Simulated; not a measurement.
# Phosphorus, simple cubic under r²SCAN: ground state and equation of state, part 2 of 2

The plan for phosphorus in the simple cubic structure: relax it, solve it on a dense k-mesh, switch on spin-orbit coupling, then scale the cell to 7 volumes from 88 to 112 % of the relaxed one and try a fit of the equation of state. The k-meshes are 12×12×12 for the relaxation; 21×21×21 for the dense run; 13×13×13 for spin-orbit coupling; 14×14×14 for the volumes.

DFT, r2SCAN, plane waves (500 eV) with PAW, scalar-relativistic. The steps go on from the part before.

### 5 Volume × 0.88

Input file input.yaml:

```yaml
crystal:
  lattice:
    - [2.3295802299, 0.0, 0.0]
    - [0.0, 2.3295802299, 0.0]
    - [0.0, 0.0, 2.3295802299]
  atoms:
    - { symbol: P, position: [0.0, 0.0, 0.0] }
hamiltonian:
  xc: r2scan
  pseudopotentials:
    kind: paw
    paw:
      P: "pseudopotentials/P.paw"
basis:
  ecutwfc: 500
  fft_grid_basis: typed
kpoints:
  mp_grid: { grid: [14, 14, 14], shift: [0, 0, 0] }
magnetization:
  spin_polarized: false
scf:
  occupations: { method: fermi_dirac, width: 0.1 }
  lower_state_search: "off"
output:
  stress: true
  write_density: true
  write_potential: true
  elf: true
  volumetric_format: npy
```

Started as:

```console
> dft run input.yaml --threads 1 --pin off --max-ram 3584MiB --backend cpu --events-out ev --progress --plain --runs-dir out
```

The log of the run, cut to the lines that bear on the results:

```text
[...]
Pseudopotentials: kind: paw
Pseudopotential: P, paw, valence charge 5, recommended cutoff 500 eV (meta_gga), <dir>
Functional definition: r2SCAN
[...]
Crystal: 1 atoms, lattice volume = 12.643 Å³
Basis set: ecut = 500 eV, 341 PW (Γ), exchange–correlation on 72×72×72 points (64 copies of the dense FFT grid, shifted against one another)
Bands: 7, of which v1, the nominal top of the filled ones, is band 3 counted from 1 (2 counted from 0)
Symmetry: 48 space group operations
Space group: Pm-3m (ITA 221), of the structure as read, at distance tolerance 2.3e-5 Å
k-points: 120 of 2744
[...]
SCF iter   1: F=-758.903976 eV  HF=-758.867923 eV  |F-HF|=3.61e-2  |Δ(HF+E_count)|=         —  Δρ=7.37e-3  dr2=3.29e-3  dr2_τ=1.27e-2  ethr=1.77e-3  ⟨swp⟩=6.1  Hψ=7962  notcnv=0
[...]
SCF iter   6: F=-758.906195 eV  HF=-758.906195 eV  |F-HF|=6.70e-9  |Δ(HF+E_count)|=   4.16e-7  Δρ=8.48e-6  dr2=5.66e-9  dr2_τ=2.26e-10  ethr=2.00e-9  ⟨swp⟩=10.5  Hψ=5598  notcnv=0
[...]
SCF converged after 6 iterations
Free energy (F): -758.906195 eV
[...]
E sigma→0 (E₀):  -758.900460 eV
Entropy (-TS):   -0.011469 eV (-11.469 meV/atom)
Fermi energy:    13.370327 eV
[...]
--- Stress (GPa, compression-positive) ---
       23.064956      -0.000000       0.000000
        0.000000      23.064956       0.000000
        0.000000       0.000000      23.064956
  P = ⅓ Tr σ = 23.0650 GPa (230.650 kbar)
--- Band table (eV; the first three rows and the last of 120) ---
  k-point 0: bands = ["-5.5639", "19.5545", "19.5545", "19.5545", "20.1582", "20.1582", "30.8812"]
[...]
```

Run time: 4.5 s. Hardware: 1 thread of Intel Xeon Platinum 8259CL at 2.50GHz (Skylake/Cascade Lake), shared host; peak memory 0.48 GiB.

Density in a lattice plane of the grid's cell (edges 2.33 and 2.33 Å, at 0.000 of the third edge), which holds P.

Ten even steps from '0' (0.03 e/Å³) to '9' (0.79 e/Å³):
```
011357999988788999975311
122467999877777899976422
344678888776667788887644
667788877665556677888776
999888776544444567788899
999887665443334456678899
999876554333233345567899
988776543322222334567788
887765443222222234456778
877665433222122233456677
887765443222222234456778
988776543322222334567788
999876554333233345567899
999887665443334456678899
999888776544444567788899
667788877665556677888776
344678888776667788887644
122467999877777899976422
011357999988788999975311
000246999988888999964200
```
Columns run along the first of these edges and rows up along the second, over one cell in 24 and 20 even steps from the bottom left corner. Atoms in the plane (fractional): P at (0.00, 0.00).

ELF in the same plane.

Values, 12 rows by 12 columns:
```
0.01 0.00 0.17 0.67 0.84 0.83 0.82 0.83 0.84 0.67 0.17 0.00
0.13 0.17 0.42 0.69 0.78 0.75 0.73 0.75 0.78 0.69 0.42 0.17
0.65 0.67 0.69 0.71 0.67 0.59 0.55 0.59 0.67 0.71 0.69 0.67
0.87 0.84 0.78 0.67 0.53 0.38 0.33 0.38 0.53 0.67 0.78 0.84
0.85 0.83 0.75 0.59 0.38 0.22 0.16 0.22 0.38 0.59 0.75 0.83
0.85 0.82 0.73 0.55 0.33 0.16 0.11 0.16 0.33 0.55 0.73 0.82
0.85 0.83 0.75 0.59 0.38 0.22 0.16 0.22 0.38 0.59 0.75 0.83
0.87 0.84 0.78 0.67 0.53 0.38 0.33 0.38 0.53 0.67 0.78 0.84
0.65 0.67 0.69 0.71 0.67 0.59 0.55 0.59 0.67 0.71 0.69 0.67
0.13 0.17 0.42 0.69 0.78 0.75 0.73 0.75 0.78 0.69 0.42 0.17
0.01 0.00 0.17 0.67 0.84 0.83 0.82 0.83 0.84 0.67 0.17 0.00
0.03 0.01 0.13 0.65 0.87 0.85 0.85 0.85 0.87 0.65 0.13 0.01
```
Columns run along the first of these edges and rows up along the second, over one cell in 12 and 12 even steps from the bottom left corner. Atoms in the plane (fractional): P at (0.00, 0.00).

Both are smooth fields of the valence electrons: close to the nuclei they are not physical.

The highest ELF values outside the cores: 0.87 on the P–P line, 0.8 Å from P.

### 6 Volume × 0.92

input.yaml: that of step 5 with these lines changed.

```diff
@@ -2,5 +2,5 @@
   lattice:
-    - [2.3295802299, 0.0, 0.0]
-    - [0.0, 2.3295802299, 0.0]
-    - [0.0, 0.0, 2.3295802299]
+    - [2.364355211, 0.0, 0.0]
+    - [0.0, 2.364355211, 0.0]
+    - [0.0, 0.0, 2.364355211]
   atoms:
@@ -25,5 +25 @@
   stress: true
-  write_density: true
-  write_potential: true
-  elf: true
-  volumetric_format: npy
```

Started as:

```console
> dft run input.yaml --threads 1 --pin off --max-ram 3584MiB --backend cpu --events-out ev --progress --plain --runs-dir out
```

The log of the run, cut to the lines that bear on the results:

```text
[...]
Pseudopotentials: kind: paw
Pseudopotential: P, paw, valence charge 5, recommended cutoff 500 eV (meta_gga), <dir>
Functional definition: r2SCAN
[...]
Crystal: 1 atoms, lattice volume = 13.217 Å³
Basis set: ecut = 500 eV, 341 PW (Γ), exchange–correlation on 72×72×72 points (64 copies of the dense FFT grid, shifted against one another)
Bands: 7, of which v1, the nominal top of the filled ones, is band 3 counted from 1 (2 counted from 0)
Symmetry: 48 space group operations
Space group: Pm-3m (ITA 221), of the structure as read, at distance tolerance 2.4e-5 Å
k-points: 120 of 2744
[...]
SCF iter   1: F=-758.970197 eV  HF=-758.938138 eV  |F-HF|=3.21e-2  |Δ(HF+E_count)|=         —  Δρ=6.75e-3  dr2=2.92e-3  dr2_τ=9.87e-3  ethr=1.77e-3  ⟨swp⟩=6.1  Hψ=7972  notcnv=0
[...]
SCF iter   6: F=-758.972112 eV  HF=-758.972112 eV  |F-HF|=1.92e-9  |Δ(HF+E_count)|=   2.25e-7  Δρ=4.02e-6  dr2=1.30e-9  dr2_τ=5.83e-11  ethr=2.00e-9  ⟨swp⟩=4.0  Hψ=2100  notcnv=0
[...]
SCF converged after 6 iterations
Free energy (F): -758.972112 eV
[...]
E sigma→0 (E₀):  -758.966600 eV
Entropy (-TS):   -0.011024 eV (-11.024 meV/atom)
Fermi energy:    12.605217 eV
[...]
--- Stress (GPa, compression-positive) ---
       14.049386      -0.000000       0.000000
       -0.000000      14.049386       0.000000
        0.000000       0.000000      14.049386
  P = ⅓ Tr σ = 14.0494 GPa (140.494 kbar)
```

Wall time 2.4 s (1 thread of Intel Xeon Platinum 8259CL at 2.50GHz (Skylake/Cascade Lake), shared host); peak memory 0.48 GiB.

### 7 Volume × 0.96

input.yaml: that of step 6 with these lines changed.

```diff
@@ -2,5 +2,5 @@
   lattice:
-    - [2.364355211, 0.0, 0.0]
-    - [0.0, 2.364355211, 0.0]
-    - [0.0, 0.0, 2.364355211]
+    - [2.398136278, 0.0, 0.0]
+    - [0.0, 2.398136278, 0.0]
+    - [0.0, 0.0, 2.398136278]
   atoms:
```

Started as:

```console
> dft run input.yaml --threads 1 --pin off --max-ram 3584MiB --backend cpu --events-out ev --progress --plain --runs-dir out
```

The log of the run, cut to the lines that bear on the results:

```text
[...]
Pseudopotentials: kind: paw
Pseudopotential: P, paw, valence charge 5, recommended cutoff 500 eV (meta_gga), <dir>
Functional definition: r2SCAN
[...]
Crystal: 1 atoms, lattice volume = 13.792 Å³
Basis set: ecut = 500 eV, 365 PW (Γ), exchange–correlation on 72×72×72 points (64 copies of the dense FFT grid, shifted against one another)
Bands: 7, of which v1, the nominal top of the filled ones, is band 3 counted from 1 (2 counted from 0)
Symmetry: 48 space group operations
Space group: Pm-3m (ITA 221), of the structure as read, at distance tolerance 2.4e-5 Å
k-points: 120 of 2744
[...]
SCF iter   1: F=-759.007283 eV  HF=-758.979134 eV  |F-HF|=2.81e-2  |Δ(HF+E_count)|=         —  Δρ=6.24e-3  dr2=2.66e-3  dr2_τ=7.71e-3  ethr=1.77e-3  ⟨swp⟩=6.2  Hψ=8013  notcnv=0
[...]
SCF iter   6: F=-759.008945 eV  HF=-759.008945 eV  |F-HF|=1.23e-11  |Δ(HF+E_count)|=   9.16e-8  Δρ=5.83e-7  dr2=2.35e-11  dr2_τ=1.22e-12  ethr=1.41e-9  ⟨swp⟩=2.1  Hψ=2620  notcnv=0
[...]
SCF converged after 6 iterations
Free energy (F): -759.008945 eV
[...]
E sigma→0 (E₀):  -759.003566 eV
Entropy (-TS):   -0.010757 eV (-10.757 meV/atom)
Fermi energy:    11.896212 eV
[...]
--- Stress (GPa, compression-positive) ---
        6.756922       0.000000       0.000000
        0.000000       6.756922       0.000000
        0.000000       0.000000       6.756922
  P = ⅓ Tr σ = 6.7569 GPa (67.569 kbar)
```

It took 3.2 s on 1 thread of Intel Xeon Platinum 8259CL at 2.50GHz (Skylake/Cascade Lake), shared host; peak memory 0.51 GiB.

### 8 Volume × 1.0

input.yaml: that of step 7 with these lines changed.

```diff
@@ -2,5 +2,5 @@
   lattice:
-    - [2.398136278, 0.0, 0.0]
-    - [0.0, 2.398136278, 0.0]
-    - [0.0, 0.0, 2.398136278]
+    - [2.4309915426, 0.0, 0.0]
+    - [0.0, 2.4309915426, 0.0]
+    - [0.0, 0.0, 2.4309915426]
   atoms:
@@ -25 +25,5 @@
   stress: true
+  write_density: true
+  write_potential: true
+  elf: true
+  volumetric_format: npy
```

Started as:

```console
> dft run input.yaml --threads 1 --pin off --max-ram 3584MiB --backend cpu --events-out ev --progress --plain --runs-dir out
```

The log of the run, cut to the lines that bear on the results:

```text
[...]
Pseudopotentials: kind: paw
Pseudopotential: P, paw, valence charge 5, recommended cutoff 500 eV (meta_gga), <dir>
Functional definition: r2SCAN
[...]
Crystal: 1 atoms, lattice volume = 14.366 Å³
Basis set: ecut = 500 eV, 365 PW (Γ), exchange–correlation on 72×72×72 points (64 copies of the dense FFT grid, shifted against one another)
Bands: 7, of which v1, the nominal top of the filled ones, is band 3 counted from 1 (2 counted from 0)
Symmetry: 48 space group operations
Space group: Pm-3m (ITA 221), of the structure as read, at distance tolerance 2.4e-5 Å
k-points: 120 of 2744
[...]
SCF iter   1: F=-759.021202 eV  HF=-758.996675 eV  |F-HF|=2.45e-2  |Δ(HF+E_count)|=         —  Δρ=5.78e-3  dr2=2.46e-3  dr2_τ=6.05e-3  ethr=1.77e-3  ⟨swp⟩=6.2  Hψ=8017  notcnv=0
[...]
SCF iter   6: F=-759.022623 eV  HF=-759.022623 eV  |F-HF|=6.71e-12  |Δ(HF+E_count)|=   3.34e-8  Δρ=4.88e-7  dr2=3.07e-11  dr2_τ=1.46e-12  ethr=4.75e-10  ⟨swp⟩=7.6  Hψ=5671  notcnv=0
[...]
SCF converged after 6 iterations
Free energy (F): -759.022623 eV
[...]
E sigma→0 (E₀):  -759.017070 eV
Entropy (-TS):   -0.011106 eV (-11.106 meV/atom)
Fermi energy:    11.230519 eV
[...]
--- Stress (GPa, compression-positive) ---
        1.165662       0.000000       0.000000
        0.000000       1.165662       0.000000
        0.000000       0.000000       1.165662
  P = ⅓ Tr σ = 1.1657 GPa (11.657 kbar)
--- Band table (eV; the first three rows and the last of 120) ---
  k-point 0: bands = ["-6.2615", "16.6319", "16.6319", "16.6319", "18.2436", "18.2436", "26.9751"]
[...]
```

Run time: 4.1 s. Hardware: 1 thread of Intel Xeon Platinum 8259CL at 2.50GHz (Skylake/Cascade Lake), shared host; peak memory 0.49 GiB.

### 9 Volume × 1.04

input.yaml: that of step 8 with these lines changed.

```diff
@@ -2,5 +2,5 @@
   lattice:
-    - [2.4309915426, 0.0, 0.0]
-    - [0.0, 2.4309915426, 0.0]
-    - [0.0, 0.0, 2.4309915426]
+    - [2.462981942, 0.0, 0.0]
+    - [0.0, 2.462981942, 0.0]
+    - [0.0, 0.0, 2.462981942]
   atoms:
@@ -25,5 +25 @@
   stress: true
-  write_density: true
-  write_potential: true
-  elf: true
-  volumetric_format: npy
```

Started as:

```console
> dft run input.yaml --threads 1 --pin off --max-ram 3584MiB --backend cpu --events-out ev --progress --plain --runs-dir out
```

The log of the run, cut to the lines that bear on the results:

```text
[...]
Pseudopotentials: kind: paw
Pseudopotential: P, paw, valence charge 5, recommended cutoff 500 eV (meta_gga), <dir>
Functional definition: r2SCAN
[...]
Crystal: 1 atoms, lattice volume = 14.941 Å³
Basis set: ecut = 500 eV, 389 PW (Γ), exchange–correlation on 72×72×72 points (64 copies of the dense FFT grid, shifted against one another)
Bands: 7, of which v1, the nominal top of the filled ones, is band 3 counted from 1 (2 counted from 0)
Symmetry: 48 space group operations
Space group: Pm-3m (ITA 221), of the structure as read, at distance tolerance 2.5e-5 Å
k-points: 120 of 2744
[...]
SCF iter   1: F=-759.017737 eV  HF=-758.996423 eV  |F-HF|=2.13e-2  |Δ(HF+E_count)|=         —  Δρ=5.32e-3  dr2=2.23e-3  dr2_τ=4.78e-3  ethr=1.77e-3  ⟨swp⟩=6.2  Hψ=8003  notcnv=0
[...]
SCF iter   6: F=-759.018956 eV  HF=-759.018956 eV  |F-HF|=6.59e-12  |Δ(HF+E_count)|=   1.20e-8  Δρ=4.13e-7  dr2=2.47e-11  dr2_τ=1.16e-12  ethr=1.63e-10  ⟨swp⟩=1.9  Hψ=2521  notcnv=0
[...]
SCF converged after 6 iterations
Free energy (F): -759.018956 eV
[...]
E sigma→0 (E₀):  -759.013070 eV
Entropy (-TS):   -0.011773 eV (-11.773 meV/atom)
Fermi energy:    10.598811 eV
[...]
--- Stress (GPa, compression-positive) ---
       -3.000267      -0.000000       0.000000
        0.000000      -3.000267       0.000000
       -0.000000       0.000000      -3.000267
  P = ⅓ Tr σ = -3.0003 GPa (-30.003 kbar)
```

Wall time 3.8 s (1 thread of Intel Xeon Platinum 8259CL at 2.50GHz (Skylake/Cascade Lake), shared host); peak memory 0.47 GiB.

### 10 Volume × 1.08

input.yaml: that of step 9 with these lines changed.

```diff
@@ -2,5 +2,5 @@
   lattice:
-    - [2.462981942, 0.0, 0.0]
-    - [0.0, 2.462981942, 0.0]
-    - [0.0, 0.0, 2.462981942]
+    - [2.4941622387, 0.0, 0.0]
+    - [0.0, 2.4941622387, 0.0]
+    - [0.0, 0.0, 2.4941622387]
   atoms:
@@ -25 +25,5 @@
   stress: true
+  write_density: true
+  write_potential: true
+  elf: true
+  volumetric_format: npy
```

Started as:

```console
> dft run input.yaml --threads 1 --pin off --max-ram 3584MiB --backend cpu --events-out ev --progress --plain --runs-dir out
```

The log of the run, cut to the lines that bear on the results:

```text
[...]
Pseudopotentials: kind: paw
Pseudopotential: P, paw, valence charge 5, recommended cutoff 500 eV (meta_gga), <dir>
Functional definition: r2SCAN
[...]
Crystal: 1 atoms, lattice volume = 15.516 Å³
Basis set: ecut = 500 eV, 389 PW (Γ), exchange–correlation on 80×80×80 points (64 copies of the dense FFT grid, shifted against one another)
Bands: 7, of which v1, the nominal top of the filled ones, is band 3 counted from 1 (2 counted from 0)
Symmetry: 48 space group operations
Space group: Pm-3m (ITA 221), of the structure as read, at distance tolerance 2.5e-5 Å
k-points: 120 of 2744
[...]
SCF iter   1: F=-759.000987 eV  HF=-758.982541 eV  |F-HF|=1.84e-2  |Δ(HF+E_count)|=         —  Δρ=4.90e-3  dr2=2.03e-3  dr2_τ=3.81e-3  ethr=1.77e-3  ⟨swp⟩=6.4  Hψ=7996  notcnv=0
[...]
SCF iter   6: F=-759.002105 eV  HF=-759.002105 eV  |F-HF|=2.76e-11  |Δ(HF+E_count)|=   2.23e-9  Δρ=5.02e-7  dr2=3.38e-11  dr2_τ=1.63e-12  ethr=2.21e-11  ⟨swp⟩=7.6  Hψ=5653  notcnv=0
[...]
SCF converged after 6 iterations
Free energy (F): -759.002105 eV
[...]
E sigma→0 (E₀):  -758.996315 eV
Entropy (-TS):   -0.011580 eV (-11.580 meV/atom)
Fermi energy:    10.006215 eV
[...]
--- Stress (GPa, compression-positive) ---
       -6.354268       0.000000       0.000000
        0.000000      -6.354268       0.000000
        0.000000       0.000000      -6.354268
  P = ⅓ Tr σ = -6.3543 GPa (-63.543 kbar)
--- Band table (eV; the first three rows and the last of 120) ---
  k-point 0: bands = ["-6.6478", "15.0127", "15.0127", "15.0127", "17.1800", "17.1800", "24.7985"]
[...]
```

Run time: 3.6 s. Hardware: 1 thread of Intel Xeon Platinum 8259CL at 2.50GHz (Skylake/Cascade Lake), shared host; peak memory 0.49 GiB.

### 11 Volume × 1.12

input.yaml: that of step 10 with these lines changed.

```diff
@@ -2,5 +2,5 @@
   lattice:
-    - [2.4941622387, 0.0, 0.0]
-    - [0.0, 2.4941622387, 0.0]
-    - [0.0, 0.0, 2.4941622387]
+    - [2.5245818493, 0.0, 0.0]
+    - [0.0, 2.5245818493, 0.0]
+    - [0.0, 0.0, 2.5245818493]
   atoms:
@@ -25,5 +25 @@
   stress: true
-  write_density: true
-  write_potential: true
-  elf: true
-  volumetric_format: npy
```

Started as:

```console
> dft run input.yaml --threads 1 --pin off --max-ram 3584MiB --backend cpu --events-out ev --progress --plain --runs-dir out
```

The log of the run, cut to the lines that bear on the results:

```text
[...]
Pseudopotentials: kind: paw
Pseudopotential: P, paw, valence charge 5, recommended cutoff 500 eV (meta_gga), <dir>
Functional definition: r2SCAN
[...]
Crystal: 1 atoms, lattice volume = 16.090 Å³
Basis set: ecut = 500 eV, 437 PW (Γ), exchange–correlation on 80×80×80 points (64 copies of the dense FFT grid, shifted against one another)
Bands: 7, of which v1, the nominal top of the filled ones, is band 3 counted from 1 (2 counted from 0)
Symmetry: 48 space group operations
Space group: Pm-3m (ITA 221), of the structure as read, at distance tolerance 2.5e-5 Å
k-points: 120 of 2744
[...]
SCF iter   1: F=-758.972734 eV  HF=-758.956880 eV  |F-HF|=1.59e-2  |Δ(HF+E_count)|=         —  Δρ=4.64e-3  dr2=1.93e-3  dr2_τ=3.10e-3  ethr=1.77e-3  ⟨swp⟩=6.4  Hψ=7961  notcnv=0
[...]
SCF iter   6: F=-758.973669 eV  HF=-758.973669 eV  |F-HF|=3.39e-10  |Δ(HF+E_count)|=   1.07e-8  Δρ=1.58e-6  dr2=2.98e-10  dr2_τ=1.12e-11  ethr=1.54e-10  ⟨swp⟩=1.5  Hψ=2416  notcnv=0
[...]
SCF converged after 6 iterations
Free energy (F): -758.973669 eV
[...]
E sigma→0 (E₀):  -758.968086 eV
Entropy (-TS):   -0.011165 eV (-11.165 meV/atom)
Fermi energy:    9.464359 eV
[...]
--- Stress (GPa, compression-positive) ---
       -9.428246       0.000000       0.000000
        0.000000      -9.428246       0.000000
       -0.000000       0.000000      -9.428246
  P = ⅓ Tr σ = -9.4282 GPa (-94.282 kbar)
```

It took 2.9 s on 1 thread of Intel Xeon Platinum 8259CL at 2.50GHz (Skylake/Cascade Lake), shared host; peak memory 0.5 GiB.

### 12 Energy and pressure against volume

All volumes keep the relaxed shape and fractional coordinates.

| V (Å³/atom) | E − E₀ (meV/atom) | P from the stress (GPa) | P from the fit (GPa) |
| --- | --- | --- | --- |
| 12.643 | 117.2 | 23.06 | 23.36 |
| 13.217 | 51.1 | 14.05 | 13.99 |
| 13.792 | 14.1 | 6.76 | 6.76 |
| 14.366 | 0.6 | 1.17 | 1.18 |
| 14.941 | 4.6 | -3.00 | -3.12 |
| 15.516 | 21.4 | -6.35 | -6.42 |
| 16.090 | 49.6 | -9.43 | -8.95 |

Fit (Birch-Murnaghan, third order): V₀ = 14.510 Å³/atom, B₀ = 116 GPa, B₀′ = 5.6, largest residual 0.34 meV/atom.


### 13 What came out

What follows sums up all 2 parts.

```
                      quantity                         value
space group (spins left aside)               Pm-3m (No. 221)
             conventional cell                   a = 2.431 Å
                        volume                14.366 Å³/atom
             shortest distance                       2.431 Å
               gap on the mesh  none (levels filled in part)
  relative to black phosphorus                 +141 meV/atom
                   V₀, B₀, B₀′  14.510 Å³/atom, 116 GPa, 5.6
```

The relaxation shrank the cell by 12.6 % in volume. It lies 141 meV/atom above the element's reference form at the same level (black phosphorus, from a run of its own). No gap shows: it is a metal or semimetal at this level. Totals with and without spin-orbit coupling (+0.25 eV/atom apart) can't be read as binding, since the two-component data shift the zero of energy. The fitted modulus is 116 GPa. The symmetry was held, so the structure may be unstable against distortions that break it.
